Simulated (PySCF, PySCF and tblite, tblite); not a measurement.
**C₃H₁₀Si: conformers and averaged spectra**

Which conformers does C₃H₁₀Si (`CC[SiH2]C`) populate, and what do their averaged NMR parameters look like?

Programs: PySCF 2.14.0 with density-fitted response routines of our own, and tblite 0.8.0. All values are computed, except where a source is named. Atoms count from 0 throughout.

## 1. The molecule as given

14 atoms, charge 0, multiplicity 1; geometry from: MMFF94s geometry.

Bonds of the start (Å): C0–C1 1.51, C0–H4 1.11, C0–H5 1.10, C0–H6 1.09, C1–H7 1.08, C1–H8 1.11, C1–Si2 1.88, C3–H11 1.11, C3–H12 1.08, C3–H13 1.09, Si2–C3 1.84, Si2–H10 1.48, Si2–H9 1.49.

## 2. GFN2-xTB relaxation, conformer 1

What the job is given:

```
{"job": {"xc": "GFN2-xTB", "basis": "xTB", "kind": "relax"}, "charge": 0, "multiplicity": 1}
C     -1.689100     0.399500     0.673800
C     -0.912700    -0.787600     0.146500
Si     0.660900    -0.385900    -0.794400
C      1.878800     0.530900     0.241200
H     -2.593700     0.058800     1.212500
H     -2.025300     1.053900    -0.146900
H     -1.103100     1.006500     1.368100
H     -1.554500    -1.383500    -0.487300
H     -0.634600    -1.435300     1.005700
H      0.295000     0.441700    -1.976500
H      1.257000    -1.645200    -1.293800
H      2.155300    -0.069300     1.130000
H      2.787900     0.739100    -0.303300
H      1.477500     1.475900     0.598700
```

Started as:

```bash
$ OMP_NUM_THREADS=1 python ens_run.py task.json out
```

This one command runs the whole study; its stages follow in the order run.

The program printed:

```text
step      E/eV     max force
  0    -360.10863    1.561
  1    -360.16861    0.484
  2    -360.17422    0.151
  3    -360.17775    0.194
  4    -360.18104    0.183
  5    -360.18372    0.177
  6    -360.18493    0.096
  7    -360.18548    0.067
  8    -360.18593    0.078
  9    -360.18651    0.066
 10    -360.18698    0.053
 11    -360.18720    0.028
 12    -360.18720    0.028
 13    -360.18727    0.023
 14    -360.18746    0.030
 15    -360.18753    0.029
 16    -360.18769    0.027
 17    -360.18779    0.027
 18    -360.18790    0.029
 19    -360.18802    0.030
 20    -360.18813    0.028
 21    -360.18821    0.025
 22    -360.18829    0.026
 23    -360.18837    0.031
 24    -360.18846    0.025
 25    -360.18853    0.021
 26    -360.18856    0.016
 27    -360.18859    0.019
 28    -360.18861    0.015
 29    -360.18862    0.009
 30    -360.18863    0.008
 31    -360.18864    0.010
 32    -360.18865    0.013
 33    -360.18867    0.012
 34    -360.18868    0.010
 35    -360.18869    0.009
 36    -360.18870    0.009
 37    -360.18871    0.010
 38    -360.18872    0.012
 39    -360.18873    0.012
 40    -360.18874    0.009
 41    -360.18875    0.006
 42    -360.18875    0.007
 43    -360.18876    0.009
 44    -360.18877    0.008
 45    -360.18878    0.008
 46    -360.18878    0.007
 47    -360.18879    0.006
 48    -360.18879    0.006
 49    -360.18880    0.004
 50    -360.18880    0.004
```

Gain 0.080 eV; displacement 0.04 Å root mean square.

**GFN2-xTB relaxation, conformer 2**

What the job is given:

```
{"job": {"xc": "GFN2-xTB", "basis": "xTB", "kind": "relax"}, "charge": 0, "multiplicity": 1}
C      2.176800    -0.008400     0.113100
C      0.762200     0.568000     0.285000
Si    -0.625800    -0.654800     0.031800
C     -2.283300     0.163000     0.266900
H      2.313900    -0.393400    -0.893200
H      2.356800    -0.823100     0.815300
H      2.917800     0.776900     0.285300
H      0.643100     1.407400    -0.393800
H      0.688200     0.972200     1.308100
H     -0.492100    -1.784200     0.982800
H     -0.554100    -1.201500    -1.350700
H     -3.100600    -0.561500     0.120300
H     -2.383200     0.555700     1.300000
H     -2.420500     0.983400    -0.427700
```

The program printed:

```text
step      E/eV     max force
  0    -360.14104    1.319
  1    -360.18483    0.448
  2    -360.18971    0.133
  3    -360.19238    0.135
  4    -360.19493    0.139
  5    -360.19616    0.103
  6    -360.19672    0.059
  7    -360.19703    0.049
  8    -360.19733    0.064
  9    -360.19762    0.066
 10    -360.19786    0.047
 11    -360.19805    0.035
 12    -360.19805    0.035
 13    -360.19812    0.021
 14    -360.19823    0.016
 15    -360.19825    0.015
 16    -360.19831    0.016
 17    -360.19836    0.019
 18    -360.19843    0.021
 19    -360.19848    0.023
 20    -360.19852    0.023
 21    -360.19855    0.021
 22    -360.19859    0.017
 23    -360.19862    0.014
 24    -360.19864    0.010
 25    -360.19866    0.011
 26    -360.19867    0.012
 27    -360.19868    0.010
 28    -360.19869    0.007
 29    -360.19869    0.005
 30    -360.19869    0.005
 31    -360.19870    0.006
 32    -360.19870    0.006
 33    -360.19871    0.005
 34    -360.19871    0.005
 35    -360.19871    0.006
 36    -360.19872    0.008
 37    -360.19873    0.009
 38    -360.19873    0.006
 39    -360.19874    0.005
 40    -360.19874    0.005
 41    -360.19874    0.005
 42    -360.19875    0.006
 43    -360.19875    0.005
 44    -360.19875    0.003
```

Relaxing gained 0.058 eV and moved the atoms by 0.03 Å on average (rms).

## 3. DFT optimisation, start 1: PBE0-D3(BJ)/def2-SVP

What the job is given:

```
{"job": {"kind": "geom", "xc": "PBE0", "basis": "def2-SVP", "d3": "d3bj", "grid": 1, "maxiter": 40}, "charge": 0, "multiplicity": 1}
C     -1.677808     0.398775     0.669743
C     -0.923104    -0.824501     0.159783
Si     0.643172    -0.390060    -0.836160
C      1.878038     0.541270     0.265743
H     -2.576832     0.105134     1.210308
H     -1.975146     1.038563    -0.158391
H     -1.055518     0.983124     1.343868
H     -1.594033    -1.417583    -0.463915
H     -0.659491    -1.456797     1.009978
H      0.273886     0.451316    -1.983275
H      1.254323    -1.634735    -1.322571
H      2.144363    -0.040331     1.144238
H      2.794961     0.756596    -0.274529
H      1.472511     1.488756     0.609483
```

The program printed:

```text
step      E/eV     max force
  0    -11140.19680   1.1411
  1    -11140.25464   0.1869
  2    -11140.25616   0.0636
  3    -11140.25740   0.0298
  4    -11140.25760   0.0110
```

Wall time 12 s (1 thread of AMD EPYC 9R45, shared host); peak memory 0.44 GiB.

Gain 0.061 eV; displacement 0.04 Å root mean square.

## 4. DFT optimisation, start 2: PBE0-D3(BJ)/def2-SVP

What the job is given:

```
{"job": {"kind": "geom", "xc": "PBE0", "basis": "def2-SVP", "d3": "d3bj", "grid": 1, "maxiter": 40}, "charge": 0, "multiplicity": 1}
C      2.166365    -0.004770     0.114190
C      0.774958     0.588142     0.300958
Si    -0.615023    -0.683379     0.020621
C     -2.297105     0.157358     0.275952
H      2.283665    -0.395471    -0.894000
H      2.330640    -0.822358     0.812281
H      2.938272     0.745457     0.280801
H      0.654962     1.428407    -0.386157
H      0.701287     1.003954     1.308089
H     -0.465121    -1.792527     0.973637
H     -0.527780    -1.213097    -1.347859
H     -3.107720    -0.547489     0.120962
H     -2.396465     0.554956     1.281862
H     -2.441613     0.980343    -0.418015
```

The program printed:

```text
step      E/eV     max force
  0    -11140.18975   1.3441
  1    -11140.25184   0.2275
  2    -11140.25559   0.0548
  3    -11140.25588   0.0099
```

Wall time 8.9 s (1 thread of AMD EPYC 9R45, shared host); peak memory 0.45 GiB.

The energy fell by 0.066 eV, and the atoms moved 0.02 Å (root mean square).

## 5. Shieldings, conformer 1: PBE0/pcSseg-1

What the job is given:

```
{"job": {"xc": "PBE0", "basis": "pcSseg-1", "kind": "nmr", "pop": true}, "charge": 0, "multiplicity": 1}
C     -1.682569     0.402579     0.684797
C     -0.929093    -0.813025     0.151685
Si     0.646118    -0.401261    -0.805630
C      1.875979     0.545609     0.258333
H     -2.598832     0.112724     1.223224
H     -1.983058     1.081504    -0.129670
H     -1.067405     0.989286     1.385802
H     -1.578821    -1.408350    -0.513395
H     -0.652493    -1.490048     0.979716
H      0.292888     0.421840    -2.009286
H      1.274757    -1.670923    -1.294676
H      2.160073    -0.042474     1.144980
H      2.793193     0.772732    -0.305989
H      1.448586     1.499334     0.604410
```

The program printed:

```text
coarse grid: 11088 points
cycle   1  E = -409.4697035371  dE = -6.863e-02  |g| = 4.133e-01  |ddm| = 3.026e+00
cycle   2  E = -409.4541157449  dE =  1.559e-02  |g| = 4.792e-01  |ddm| = 7.162e-01
cycle   3  E = -409.5145659726  dE = -6.045e-02  |g| = 2.486e-02  |ddm| = 4.064e-01
cycle   4  E = -409.5147156112  dE = -1.496e-04  |g| = 9.309e-03  |ddm| = 3.543e-02
cycle   5  E = -409.5147341668  dE = -1.856e-05  |g| = 3.846e-03  |ddm| = 1.089e-02
cycle   6  E = -409.5147380503  dE = -3.884e-06  |g| = 4.055e-04  |ddm| = 3.573e-03
final grid: 99272 points
cycle   7  E = -409.5379534930  dE = -1.614e-05  |g| = 6.964e-03  |ddm| = 1.619e-02
cycle   8  E = -409.5379476561  dE =  5.837e-06  |g| = 8.435e-03  |ddm| = 1.210e-02
cycle   9  E = -409.5379660905  dE = -1.843e-05  |g| = 2.469e-04  |ddm| = 6.673e-03
cycle  10  E = -409.5379661007  dE = -1.015e-08  |g| = 9.693e-05  |ddm| = 2.848e-04
cycle  11  E = -409.5379661028  dE = -2.140e-09  |g| = 3.076e-05  |ddm| = 9.846e-05
cycle  12  E = -409.5379661031  dE = -2.366e-10  |g| = 3.905e-06  |ddm| = 3.216e-05
converged SCF energy = -409.5379661031

GIAO shielding tensors (ppm)
atom      isotropic    diamagn.    paramagn.     s11        s22        s33       span
  0 C      174.109     246.873     -72.765    165.820    170.567    185.939     20.119
  1 C      178.665     252.418     -73.753    171.760    181.362    182.871     11.111
  2 Si     386.450     880.582    -494.132    349.762    381.228    428.361     78.599
  3 C      193.106     253.906     -60.800    186.798    192.669    199.850     13.052
  4 H       29.915      28.323       1.592     24.839     27.365     37.542     12.703
  5 H       30.414      30.001       0.413     26.191     28.361     36.692     10.501
  6 H       30.350      30.939      -0.589     25.403     29.854     35.792     10.389
  7 H       30.616      30.544       0.072     25.623     28.657     37.568     11.945
  8 H       30.727      31.472      -0.746     26.487     28.749     36.944     10.457
  9 H       27.266      29.589      -2.323     23.961     25.670     32.167      8.206
 10 H       27.146      29.269      -2.123     23.641     25.390     32.408      8.766
 11 H       31.312      30.624       0.688     26.933     28.658     38.345     11.412
 12 H       31.106      28.888       2.217     26.562     27.729     39.027     12.465
 13 H       30.951      31.483      -0.532     26.129     29.564     37.162     11.033
```

Wall time 5.8 s (1 thread of AMD EPYC 9R45, shared host); peak memory 0.64 GiB.

Key values: HOMO -8.29 eV, LUMO 1.16 eV; dipole 0.75 D.

## 6. Single-point energy, conformer 1: PBE0/def2-TZVP

Changed since step 5:

```diff
@@ -1,2 +1,2 @@
-{"job": {"xc": "PBE0", "basis": "pcSseg-1", "kind": "nmr", "pop": true}, "charge": 0, "multiplicity": 1}
+{"job": {"xc": "PBE0", "basis": "def2-TZVP", "kind": "sp"}, "charge": 0, "multiplicity": 1}
 C     -1.682569     0.402579     0.684797
```

The program printed:

```text
coarse grid: 11088 points
cycle   1  E = -409.5782615728  dE = -8.098e-02  |g| = 4.354e-01  |ddm| = 2.420e+00
cycle   2  E = -409.5597620258  dE =  1.850e-02  |g| = 5.068e-01  |ddm| = 6.508e-01
cycle   3  E = -409.6262524934  dE = -6.649e-02  |g| = 3.065e-02  |ddm| = 3.636e-01
cycle   4  E = -409.6264695168  dE = -2.170e-04  |g| = 1.250e-02  |ddm| = 3.238e-02
cycle   5  E = -409.6265059623  dE = -3.645e-05  |g| = 4.349e-03  |ddm| = 1.053e-02
cycle   6  E = -409.6265107484  dE = -4.786e-06  |g| = 6.353e-04  |ddm| = 3.190e-03
final grid: 99272 points
cycle   7  E = -409.6176200642  dE = -3.676e-05  |g| = 7.194e-03  |ddm| = 3.337e-02
cycle   8  E = -409.6176139288  dE =  6.135e-06  |g| = 8.655e-03  |ddm| = 1.005e-02
cycle   9  E = -409.6176327875  dE = -1.886e-05  |g| = 2.871e-04  |ddm| = 5.590e-03
cycle  10  E = -409.6176328057  dE = -1.813e-08  |g| = 1.298e-04  |ddm| = 3.065e-04
cycle  11  E = -409.6176328096  dE = -3.899e-09  |g| = 4.223e-05  |ddm| = 1.081e-04
cycle  12  E = -409.6176328100  dE = -4.567e-10  |g| = 6.201e-06  |ddm| = 3.181e-05
converged SCF energy = -409.6176328100
```

Wall time 4.1 s (1 thread of AMD EPYC 9R45, shared host); peak memory 0.79 GiB.

This run: HOMO -8.22 eV, LUMO 0.93 eV; dipole 0.81 D.

## 7. Shieldings, conformer 2: PBE0/pcSseg-1

What the job is given:

```
{"job": {"xc": "PBE0", "basis": "pcSseg-1", "kind": "nmr", "pop": false}, "charge": 0, "multiplicity": 1}
C      2.177714    -0.006898     0.114557
C      0.781527     0.581889     0.297288
Si    -0.624827    -0.648870     0.028551
C     -2.305127     0.158843     0.277678
H      2.317450    -0.407366    -0.902183
H      2.362144    -0.835326     0.816955
H      2.965176     0.745003     0.281333
H      0.625102     1.427725    -0.395432
H      0.669686     1.003319     1.312024
H     -0.466858    -1.795256     0.982819
H     -0.533295    -1.209027    -1.359811
H     -3.119658    -0.563715     0.116459
H     -2.401964     0.556279     1.300003
H     -2.447748     0.992926    -0.426919
```

The program printed:

```text
coarse grid: 11088 points
cycle   1  E = -409.4702506206  dE = -6.965e-02  |g| = 4.108e-01  |ddm| = 3.028e+00
cycle   2  E = -409.4573465583  dE =  1.290e-02  |g| = 4.670e-01  |ddm| = 7.090e-01
cycle   3  E = -409.5146960362  dE = -5.735e-02  |g| = 2.171e-02  |ddm| = 3.949e-01
cycle   4  E = -409.5147935585  dE = -9.752e-05  |g| = 1.136e-02  |ddm| = 3.304e-02
cycle   5  E = -409.5148242093  dE = -3.065e-05  |g| = 3.325e-03  |ddm| = 1.189e-02
cycle   6  E = -409.5148270187  dE = -2.809e-06  |g| = 3.411e-04  |ddm| = 3.040e-03
final grid: 99272 points
cycle   7  E = -409.5380833369  dE = -1.705e-05  |g| = 6.853e-03  |ddm| = 1.740e-02
cycle   8  E = -409.5380785542  dE =  4.783e-06  |g| = 8.107e-03  |ddm| = 1.187e-02
cycle   9  E = -409.5380955349  dE = -1.698e-05  |g| = 2.558e-04  |ddm| = 6.389e-03
cycle  10  E = -409.5380955441  dE = -9.185e-09  |g| = 1.242e-04  |ddm| = 3.013e-04
cycle  11  E = -409.5380955478  dE = -3.778e-09  |g| = 2.371e-05  |ddm| = 1.087e-04
cycle  12  E = -409.5380955480  dE = -1.231e-10  |g| = 5.292e-06  |ddm| = 2.543e-05
converged SCF energy = -409.5380955480

GIAO shielding tensors (ppm)
atom      isotropic    diamagn.    paramagn.     s11        s22        s33       span
  0 C      173.504     245.037     -71.533    166.697    166.851    186.963     20.266
  1 C      177.617     253.744     -76.127    169.537    174.096    189.219     19.682
  2 Si     383.209     881.179    -497.969    342.235    373.431    433.962     91.727
  3 C      190.918     253.643     -62.725    188.655    188.684    195.415      6.760
  4 H       30.335      29.344       0.991     25.891     28.575     36.540     10.650
  5 H       30.335      29.110       1.225     25.890     28.578     36.538     10.648
  6 H       29.913      27.796       2.117     24.823     27.397     37.519     12.696
  7 H       30.705      32.476      -1.772     25.735     29.893     36.486     10.752
  8 H       30.706      32.121      -1.416     25.732     29.901     36.485     10.753
  9 H       27.283      30.015      -2.732     23.925     26.152     31.771      7.847
 10 H       27.281      30.093      -2.812     23.922     26.148     31.774      7.852
 11 H       31.054      28.726       2.328     26.503     27.776     38.884     12.381
 12 H       31.141      30.349       0.793     26.705     28.877     37.843     11.138
 13 H       31.143      30.717       0.426     26.704     28.887     37.839     11.135
```

It took 4.8 s on 1 thread of AMD EPYC 9R45, shared host; peak memory 0.64 GiB.

In short: HOMO -8.28 eV, LUMO 1.22 eV; dipole 0.79 D.

## 8. Single-point energy, conformer 2: PBE0/def2-TZVP

Changed since step 7:

```diff
@@ -1,2 +1,2 @@
-{"job": {"xc": "PBE0", "basis": "pcSseg-1", "kind": "nmr", "pop": false}, "charge": 0, "multiplicity": 1}
+{"job": {"xc": "PBE0", "basis": "def2-TZVP", "kind": "sp"}, "charge": 0, "multiplicity": 1}
 C      2.177714    -0.006898     0.114557
```

The program printed:

```text
coarse grid: 11088 points
cycle   1  E = -409.5786748960  dE = -8.204e-02  |g| = 4.330e-01  |ddm| = 2.423e+00
cycle   2  E = -409.5634003180  dE =  1.527e-02  |g| = 4.933e-01  |ddm| = 6.445e-01
cycle   3  E = -409.6262966138  dE = -6.290e-02  |g| = 2.622e-02  |ddm| = 3.586e-01
cycle   4  E = -409.6264271792  dE = -1.306e-04  |g| = 1.438e-02  |ddm| = 2.950e-02
cycle   5  E = -409.6264769083  dE = -4.973e-05  |g| = 3.936e-03  |ddm| = 1.155e-02
cycle   6  E = -409.6264806759  dE = -3.768e-06  |g| = 4.378e-04  |ddm| = 2.756e-03
final grid: 99272 points
cycle   7  E = -409.6178696600  dE = -4.037e-05  |g| = 7.127e-03  |ddm| = 4.102e-02
cycle   8  E = -409.6178646407  dE =  5.019e-06  |g| = 8.357e-03  |ddm| = 1.013e-02
cycle   9  E = -409.6178821401  dE = -1.750e-05  |g| = 2.791e-04  |ddm| = 5.485e-03
cycle  10  E = -409.6178821533  dE = -1.325e-08  |g| = 1.711e-04  |ddm| = 3.263e-04
cycle  11  E = -409.6178821605  dE = -7.141e-09  |g| = 3.258e-05  |ddm| = 1.248e-04
cycle  12  E = -409.6178821607  dE = -2.655e-10  |g| = 5.166e-06  |ddm| = 2.702e-05
converged SCF energy = -409.6178821607
```

Run time: 3.9 s. Hardware: 1 thread of AMD EPYC 9R45, shared host; peak memory 0.79 GiB.

In short: HOMO -8.21 eV, LUMO 0.93 eV; dipole 0.86 D.

## 9. Boltzmann average: properties at PBE0/pcSseg-1

What the job is given:

```
{"job": {"study": "conf", "smiles": "CC[SiH2]C", "search": {"seed": 438, "n_embed": 90, "ff_keep": 14, "window": 4.0, "nmax": 5, "temps": [200, 250, 298.15, 350, 400], "t_ref": 298.15, "order": 0.001, "geom": true}, "level": {"nmr": {"xc": "PBE0", "basis": "pcSseg-1"}, "sp": {"xc": "PBE0", "basis": "def2-TZVP"}}, "kind": "conf"}, "charge": 0, "multiplicity": 1}
C     -1.682569     0.402579     0.684797
C     -0.929093    -0.813025     0.151685
Si     0.646118    -0.401261    -0.805630
C      1.875979     0.545609     0.258333
H     -2.598832     0.112724     1.223224
H     -1.983058     1.081504    -0.129670
H     -1.067405     0.989286     1.385802
H     -1.578821    -1.408350    -0.513395
H     -0.652493    -1.490048     0.979716
H      0.292888     0.421840    -2.009286
H      1.274757    -1.670923    -1.294676
H      2.160073    -0.042474     1.144980
H      2.793193     0.772732    -0.305989
H      1.448586     1.499334     0.604410
```

The program printed:

```text
conformer  sym    E(xTB)   E(DFT)   G(298.15 K)  weight  dipole/D
    1     C1      0.145    0.007    0.000   0.6657    0.809
    2     Cs      0.000    0.000    0.408   0.3343    0.856

mean shielding (ppm) by class
class atoms           200 K      250 K   298.15 K      350 K      400 K
  0 C  0            173.906    173.906    173.906    173.907    173.907
  1 C  1            178.314    178.314    178.314    178.315    178.315
  2 Si 2            385.365    385.366    385.367    385.368    385.369
  3 C  3            192.373    192.374    192.374    192.375    192.376
  4 H  4,5,6         30.216     30.216     30.216     30.216     30.216
  5 H  7,8           30.683     30.683     30.683     30.683     30.683
  6 H  9,10          27.232     27.232     27.232     27.231     27.231
  7 H  11,12,13       31.12      31.12      31.12      31.12      31.12
```

Run time: 20 s. Hardware: 1 thread of AMD EPYC 9R45, shared host. This counts the runs that the step sums up.

The search (ETKDG and KDG, MMFF94s, GFN2-xTB) embedded 90 structures, kept 2 distinct ones after the force field and 2 after xTB; 2 were carried on (window 4.0 kcal/mol at the search's own energies). Energies: PBE0/def2-TZVP with D3(BJ).

The conformers at 298 K:

```
no.  group  mirror pair  ΔE xTB  ΔE DFT    ΔG  weight (%)  μ (D)  C0–C1–Si2–C3 (°)      A, B, C (GHz)
  1     C1          yes    0.14    0.01  0.00        66.6   0.81                60   8.78, 3.40, 2.80
  2     Cs           no    0.00    0.00  0.41        33.4   0.86               180  14.98, 2.67, 2.44
```

Energies in kcal/mol. ΔG holds xTB vibrations and rotation, symmetry numbers and mirror pairs.

Weights (%) by temperature:

```
no.  200 K  250 K  298 K  350 K  400 K
  1   66.5   66.5   66.6   66.6   66.6
  2   33.5   33.5   33.4   33.4   33.4
```

Other ways of weighting, at the same temperature:

```
                      scheme    1   2  mean μ (D)
             DFT free energy   67  33        0.82
DFT energy, symmetry counted   66  34        0.82
            DFT energy alone   50  50        0.83
xTB energy, symmetry counted   61  39        0.83
             xTB free energy   61  39        0.83
       lowest conformer only  100   0        0.81
               equal weights   50  50        0.83
```

Shifts against references run at the same level (13C TMS 184.4, 1H TMS 31.27, 29Si TMS 352.0 ppm of shielding), by class of atoms, at 298 K:

```
        atoms                               environment  no. 1  no. 2  average
           C0                             methyl carbon   10.3   10.9     10.5
           C1                      sp3 CH2 bonded to Si    5.7    6.8      6.1
           C3                methyl carbon bonded to Si   -8.7   -6.5     -8.0
      H9, H10       hydrogen on a silicon bonded to 2 C   4.06   3.98     4.04
   H4, H5, H6               hydrogen on a methyl carbon   1.04   1.07     1.05
       H7, H8       hydrogen on an sp3 CH2 bonded to Si   0.60   0.56     0.58
H11, H12, H13  hydrogen on a methyl carbon bonded to Si   0.14   0.15     0.15
          Si2                silicon bonded to 2 C, 2 H  -34.5  -31.2    -33.4
```

Effective distances for nuclear Overhauser effects, ⟨r⁻⁶⟩^(−1/6) over all pairs of two classes (Å): H4···H7 2.65; H7···H9 3.14; H9···H11 3.19; H4···H9 3.60; H7···H11 3.67; H4···H11 3.77.

[end of part 1 of 4]
